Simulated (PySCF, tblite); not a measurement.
**C₇H₁₀GeS: geometry, infrared bands and NMR shifts**

Aim: predict the infrared bands and NMR shifts of C₇H₁₀GeS (`c1cs[c]([GeH]2[CH2]C[CH2]2)c1`).

The runs use tblite 0.8.0 and PySCF 2.14.0, with density-fitted response routines of our own; the level of theory stands in each step. All values are computed, except where a source is named. Atoms are numbered from 0 throughout.

**1. The molecule as given**

19 atoms, charge 0, multiplicity 1; geometry from: force field or distance geometry start.

Bonds of the start (Å): C0–C1 1.36, C1–S2 1.79, S2–C3 1.79, C3–Ge4 1.89, Ge4–C5 1.95, C5–C6 1.51, C6–C7 1.53, C3–C8 1.36, C8–C0 1.35, C7–Ge4 1.94, C0–H9 1.12, C1–H10 1.06, Ge4–H11 1.52, C5–H12 1.11, C5–H13 1.10, C6–H14 1.12, C6–H15 1.10, C7–H16 1.10, C7–H17 1.11, C8–H18 1.13.

**2. Geometry optimisation with GFN2-xTB**

What the job is given:

```
{"job": {"kind": "relax", "xc": "GFN2-xTB", "basis": "xTB"}, "charge": 0, "multiplicity": 1}
C      3.434400    -0.296800     0.348500
C      3.529400     0.147700    -0.936200
S      1.803800     0.388500    -1.341300
C      1.097800    -0.109900     0.231900
Ge    -0.717200    -0.188400     0.758400
C     -1.920600    -1.078200    -0.492500
C     -2.952500    -0.013400    -0.199300
C     -1.839200     1.032800    -0.246800
C      2.225300    -0.424800     0.924300
H      4.361300    -0.549400     0.924200
H      4.409000     0.289300    -1.504100
H     -1.044200    -0.340100     2.239600
H     -2.293100    -2.050800    -0.105500
H     -1.495000    -1.078900    -1.503400
H     -3.397600    -0.144600     0.823600
H     -3.730900     0.068000    -0.968300
H     -2.097000     1.926300     0.337400
H     -1.512900     1.231000    -1.293300
H      2.129200    -0.783700     1.995300
```

Started as:

```console
OMP_NUM_THREADS=1 python probes_run.py task.json out
```

One launch serves the whole session: the jobs run in the order shown.

Log:

```text
step      E/eV     max force
  0    -683.86790    4.426
  1    -684.51517    1.901
  2    -684.78588    1.507
  3    -685.15530    1.282
  4    -685.22344    0.764
  5    -685.28801    0.554
  6    -685.33027    0.487
  7    -685.36837    0.438
  8    -685.38519    0.297
  9    -685.39750    0.260
 10    -685.40969    0.297
 11    -685.42375    0.284
 12    -685.43644    0.317
 13    -685.44651    0.269
 14    -685.45397    0.252
 15    -685.45943    0.184
 16    -685.46314    0.147
 17    -685.46597    0.121
 18    -685.46868    0.137
 19    -685.47149    0.131
 20    -685.47448    0.149
 21    -685.47745    0.158
 22    -685.48009    0.134
 23    -685.48238    0.130
 24    -685.48458    0.121
 25    -685.48702    0.121
 26    -685.48971    0.114
 27    -685.49223    0.107
 28    -685.49412    0.101
 29    -685.49541    0.088
 30    -685.49644    0.072
 31    -685.49731    0.067
 32    -685.49795    0.054
 33    -685.49852    0.065
 34    -685.49932    0.081
 35    -685.50057    0.080
 36    -685.50185    0.066
 37    -685.50267    0.056
 38    -685.50307    0.052
 39    -685.50335    0.047
 40    -685.50367    0.039
 41    -685.50400    0.034
 42    -685.50431    0.037
 43    -685.50460    0.040
 44    -685.50491    0.044
 45    -685.50524    0.036
 46    -685.50553    0.029
 47    -685.50576    0.040
 48    -685.50597    0.041
 49    -685.50625    0.034
 50    -685.50661    0.043
 51    -685.50702    0.052
 52    -685.50744    0.045
 53    -685.50779    0.036
 54    -685.50803    0.036
 55    -685.50820    0.035
 56    -685.50842    0.034
 57    -685.50871    0.042
 58    -685.50909    0.040
 59    -685.50954    0.043
 60    -685.51003    0.054
 61    -685.51055    0.062
 62    -685.51117    0.077
 63    -685.51174    0.076
 64    -685.51224    0.071
 65    -685.51273    0.068
 66    -685.51332    0.059
 67    -685.51391    0.054
 68    -685.51433    0.050
 69    -685.51455    0.035
 70    -685.51467    0.029
 71    -685.51478    0.025
 72    -685.51489    0.026
 73    -685.51497    0.025
 74    -685.51501    0.016
 75    -685.51503    0.008
```

The steps of the relaxation: (not every step is listed)

```csv
step,energy from step 0 (eV),largest force (eV/Å)
0,0.0000,4.4256
1,-0.6473,1.9011
2,-0.9180,1.5066
3,-1.2874,1.2818
4,-1.3555,0.7638
5,-1.4201,0.5545
6,-1.4624,0.4866
7,-1.5005,0.4382
8,-1.5173,0.2972
14,-1.5861,0.2520
20,-1.6066,0.1488
26,-1.6218,0.1138
32,-1.6300,0.0535
38,-1.6352,0.0517
44,-1.6370,0.0444
50,-1.6387,0.0426
56,-1.6405,0.0339
62,-1.6433,0.0770
68,-1.6464,0.0498
70,-1.6468,0.0291
71,-1.6469,0.0245
72,-1.6470,0.0263
73,-1.6471,0.0254
74,-1.6471,0.0156
75,-1.6471,0.0076
```

Close pairs (by a distance rule), those that changed most:

```csv
bond,before (Å),after (Å),change (Å)
C1–S2,1.789,1.715,-0.074
S2–C3,1.795,1.728,-0.067
C0–C8,1.345,1.411,+0.065
Ge4–C7,1.939,1.998,+0.059
C8–H18,1.134,1.077,-0.057
C3–Ge4,1.891,1.947,+0.056
Ge4–C5,1.951,2.000,+0.049
C0–H9,1.120,1.076,-0.044
```

The next job starts from the end point, and lists it.

**3. Infrared spectrum with GFN2-xTB**

What the job is given:

```
{"job": {"kind": "ir", "xc": "GFN2-xTB", "basis": "xTB"}, "charge": 0, "multiplicity": 1}
C      3.528958    -0.293829     0.357580
C      3.340662     0.076979    -0.934736
S      1.678605     0.276304    -1.307544
C      1.216705    -0.145972     0.303193
Ge    -0.673147    -0.186626     0.771183
C     -1.949285    -1.214094    -0.375386
C     -2.869219     0.018014    -0.439942
C     -1.904553     1.153355    -0.053301
C      2.314253    -0.421332     1.063689
H      4.496953    -0.470601     0.792121
H      4.077276     0.247932    -1.694633
H     -0.761674    -0.399024     2.274382
H     -2.433928    -2.116384    -0.011940
H     -1.510458    -1.431112    -1.348618
H     -3.655166    -0.069224     0.309987
H     -3.344212     0.159875    -1.410896
H     -2.357297     1.947145     0.535158
H     -1.450441     1.600749    -0.937055
H      2.246162    -0.707741     2.099298
```

Log:

```text
mode    cm-1     km/mol
  1      26.0      0.36
  2      51.9      0.02
  3      72.7      0.04
  4     139.0      0.83
  5     185.9      6.34
  6     200.1      5.84
  7     274.3      7.42
  8     408.5     19.76
  9     423.1      3.25
 10     502.2     44.65
 11     529.7      0.14
 12     565.7     49.97
 13     593.1     51.54
 14     633.9     27.53
 15     644.0     84.91
 16     699.5     48.33
 17     736.5      9.55
 18     743.5     15.73
 19     790.8     73.67
 20     810.2      4.02
 21     846.9      0.25
 22     849.2     13.47
 23     878.0     47.00
 24     930.4     25.76
 25     966.6      0.73
 26     991.4      1.38
 27    1042.5      0.14
 28    1073.7      0.26
 29    1086.3      1.19
 30    1121.1      1.38
 31    1166.7      0.96
 32    1179.5      5.81
 33    1195.5      4.63
 34    1220.8      0.03
 35    1294.8      0.13
 36    1326.6      1.25
 37    1429.6     13.36
 38    1446.8      1.85
 39    1447.1      0.43
 40    1497.6      0.12
 41    1533.0     12.04
 42    1858.6    453.83
 43    2968.0     20.24
 44    2974.9      1.74
 45    2985.7     97.55
 46    2990.1     30.93
 47    3003.4     58.58
 48    3007.7     61.25
 49    3106.9     16.12
 50    3124.8     30.19
 51    3160.8      9.89
```

The strongest bands and the atoms that carry them (share of the mass-weighted mode):

```csv
cm⁻¹,km/mol,atoms
566,50.0,"C5 32 %, C7 32 %, Ge4 14 %"
593,51.5,"H11 41 %, S2 26 %"
644,84.9,"H11 44 %, S2 13 %"
791,73.7,"C7 20 %, C5 19 %, H16 18 %, H12 17 %"
1859,453.8,H11 98 %
2986,97.5,"H13 32 %, H15 32 %, H17 21 %"
3003,58.6,"H16 54 %, H12 36 %"
3008,61.2,"H12 47 %, H16 27 %, H14 18 %"
```

**4. Nuclear shieldings: PBE0/pcSseg-1**

Same as in step 3 but for these lines:

```diff
@@ -1,2 +1,2 @@
-{"job": {"kind": "ir", "xc": "GFN2-xTB", "basis": "xTB"}, "charge": 0, "multiplicity": 1}
+{"job": {"kind": "nmr", "xc": "PBE0", "basis": "pcSseg-1"}, "charge": 0, "multiplicity": 1}
 C      3.528958    -0.293829     0.357580
```

Method: GIAO PBE0/pcSseg-1 NMR shielding, non-relativistic, gas phase.

Log:

```text
coarse grid: 74712 points
cycle   1  E = -2746.8230527562  dE =  7.344e-01  |g| = 9.662e-01  |ddm| = 4.389e+00
cycle   2  E = -2746.7480196598  dE =  7.503e-02  |g| = 1.087e+00  |ddm| = 1.330e+00
cycle   3  E = -2746.9208620181  dE = -1.728e-01  |g| = 1.375e-01  |ddm| = 9.154e-01
cycle   4  E = -2746.9245342200  dE = -3.672e-03  |g| = 7.727e-02  |ddm| = 2.280e-01
cycle   5  E = -2746.9260149689  dE = -1.481e-03  |g| = 1.419e-02  |ddm| = 8.677e-02
cycle   6  E = -2746.9260622028  dE = -4.723e-05  |g| = 4.846e-03  |ddm| = 1.588e-02
cycle   7  E = -2746.9260671853  dE = -4.983e-06  |g| = 1.678e-03  |ddm| = 6.090e-03
final grid: 156960 points
cycle   8  E = -2746.9260912220  dE =  2.080e-06  |g| = 3.236e-03  |ddm| = 5.438e-03
cycle   9  E = -2746.9260822800  dE =  8.942e-06  |g| = 6.542e-03  |ddm| = 9.594e-03
cycle  10  E = -2746.9260941329  dE = -1.185e-05  |g| = 2.803e-04  |ddm| = 6.380e-03
cycle  11  E = -2746.9260941517  dE = -1.872e-08  |g| = 5.154e-05  |ddm| = 2.658e-04
cycle  12  E = -2746.9260941523  dE = -6.194e-10  |g| = 1.310e-05  |ddm| = 6.972e-05
converged SCF energy = -2746.9260941523

GIAO shielding tensors (ppm)
atom      isotropic    diamagn.    paramagn.     s11        s22        s33       span
  0 C       55.585     254.867    -199.282    -26.869     42.584    151.041    177.910
  1 C       46.239     264.977    -218.738    -44.857     39.488    144.087    188.943
  2 S      252.223    1058.393    -806.170     86.166    269.864    400.639    314.473
  3 C       39.151     264.241    -225.090    -34.321      8.818    142.955    177.276
  4 Ge    1380.076    2752.546   -1372.470   1323.914   1403.303   1413.010     89.096
  5 C      158.202     251.511     -93.309    123.279    167.351    183.975     60.695
  6 C      163.098     250.710     -87.612    144.583    171.352    173.359     28.776
  7 C      159.201     250.987     -91.785    123.643    169.220    184.742     61.099
  8 C       48.510     250.542    -202.032    -37.411     40.524    142.419    179.830
  9 H       24.419      29.467      -5.048     21.069     24.799     27.388      6.319
 10 H       24.145      30.974      -6.829     21.139     23.597     27.698      6.559
 11 H       26.045      29.373      -3.328     18.787     22.527     36.822     18.035
 12 H       29.690      30.404      -0.714     24.998     26.716     37.356     12.357
 13 H       29.531      31.451      -1.920     25.853     28.702     34.037      8.184
 14 H       29.509      29.855      -0.346     25.824     27.214     35.490      9.665
 15 H       29.531      28.615       0.917     25.015     26.186     37.393     12.379
 16 H       29.666      30.424      -0.757     25.041     26.580     37.378     12.337
 17 H       29.401      31.529      -2.127     25.385     28.906     33.913      8.528
 18 H       24.283      31.912      -7.629     20.126     23.776     28.948      8.822
```

Wall time 1.7 min (1 thread of Arm Neoverse N1, shared host); peak memory 1.1 GiB.

Shifts follow as δ = σ(reference) − σ, with reference shieldings (ppm) from runs at the same level and on the same kind of geometry: ¹H TMS 31.72, ¹³C TMS 186.9, ³³S CS2 504, ⁷³Ge GeMe4 1331. The references are single molecules in the gas phase. Atoms listed in one row are averaged.

```csv
atoms,environment,σ (ppm),δ (ppm)
C3,substituted aromatic carbon next to the ring sulfur,39.2,147.8
C1,aromatic CH next to the ring sulfur,46.2,140.7
C8,aromatic CH,48.5,138.4
C0,aromatic CH,55.6,131.3
"C5, C7",sp3 CH2 bonded to Ge,158.7,28.2
C6,sp3 CH2 in a ring,163.1,23.8
H10,hydrogen on an aromatic CH next to the ring sulfur,24.14,7.57
H18,hydrogen on an aromatic CH,24.28,7.43
H9,hydrogen on an aromatic CH,24.42,7.30
H11,"hydrogen on a germanium bonded to 3 C, in a 4-membered ring",26.05,5.67
"H13, H17",hydrogen on an sp3 CH2 bonded to Ge,29.47,2.25
H14,hydrogen on an sp3 CH2 in a ring,29.51,2.21
H15,hydrogen on an sp3 CH2 in a ring,29.53,2.19
"H12, H16",hydrogen on an sp3 CH2 bonded to Ge,29.68,2.04
S2,aromatic ring sulfur,252,252
Ge4,"germanium bonded to 3 C, H, in a 4-membered ring",1380,-49
```

The run also stored atomic charges by several schemes (e):

```csv
atoms,Mulliken,IAO,Hirshfeld,ESP fit
C0,-0.04,-0.19,-0.07,-0.27
C1,-0.28,-0.32,-0.08,-0.20
S2,0.28,0.34,0.10,0.08
C3,-0.65,-0.40,-0.13,-0.35
Ge4,0.77,0.74,0.36,0.46
"C5, C7",-0.45,-0.50,-0.16,-0.33
C6,-0.19,-0.25,-0.08,0.16
C8,-0.05,-0.17,-0.07,0.04
```

Mayer bond orders: C0–C1 1.57, C1–S2 1.19, S2–C3 1.15, C3–Ge4 0.76, Ge4–C5 0.98, C5–C6 0.99, C6–C7 0.99, C3–C8 1.59, C8–C0 1.28, C7–Ge4 0.98.

Ring of atoms C0, C1, S2, C3, C8: NICS(0) -12.4, NICS(1) -11.8, NICS(1)zz -27.7 ppm (means of both faces).

Ring of atoms Ge4, C5, C6, C7: NICS(0) 0.1, NICS(1) -0.6, NICS(1)zz 4.7 ppm (means of both faces).

**5. Outcome**

| quantity | value |
| --- | --- |
| strongest single infrared mode (GFN2-xTB) | 1859 cm⁻¹, 454 km/mol |
| zero-point energy (GFN2-xTB) | 89.7 kcal/mol |
| ¹³C shifts against TMS (PBE0/pcSseg-1, means over atoms taken as alike) | 147.8, 140.7, 138.4, 131.3, 28.2, 23.8 ppm |
| ¹H shifts against TMS (PBE0/pcSseg-1, means over atoms taken as alike) | 7.57, 7.43, 7.30, 5.67, 2.25, 2.21, 2.19, 2.04 ppm |
| ³³S shifts against CS2 (PBE0/pcSseg-1) | 252 ppm |
| ⁷³Ge shifts against GeMe4 (PBE0/pcSseg-1) | -49 ppm |

**Reading.** The optimisation took 75 steps and gained 1.647 eV; among the close pairs (by a distance rule), C1–S2 changed most, from 1.789 to 1.715 Å. No mode is imaginary among the 51: a minimum at this level. The strongest single mode, at 1859 cm⁻¹, moves mainly H11. GFN2-xTB is a fitted tight-binding method: band positions and strengths are rough. Its intensities can rank the bands wrongly. At PBE0/pcSseg-1: The widest tensor belongs to S2: span 314 ppm, with a paramagnetic part of -806 ppm. NICS(1)zz of -28 ppm above the planar ring from C0 marks a diatropic (aromatic) ring current. Spin-orbit coupling is left out, which matters for shieldings and couplings at and beside the heavy atoms.
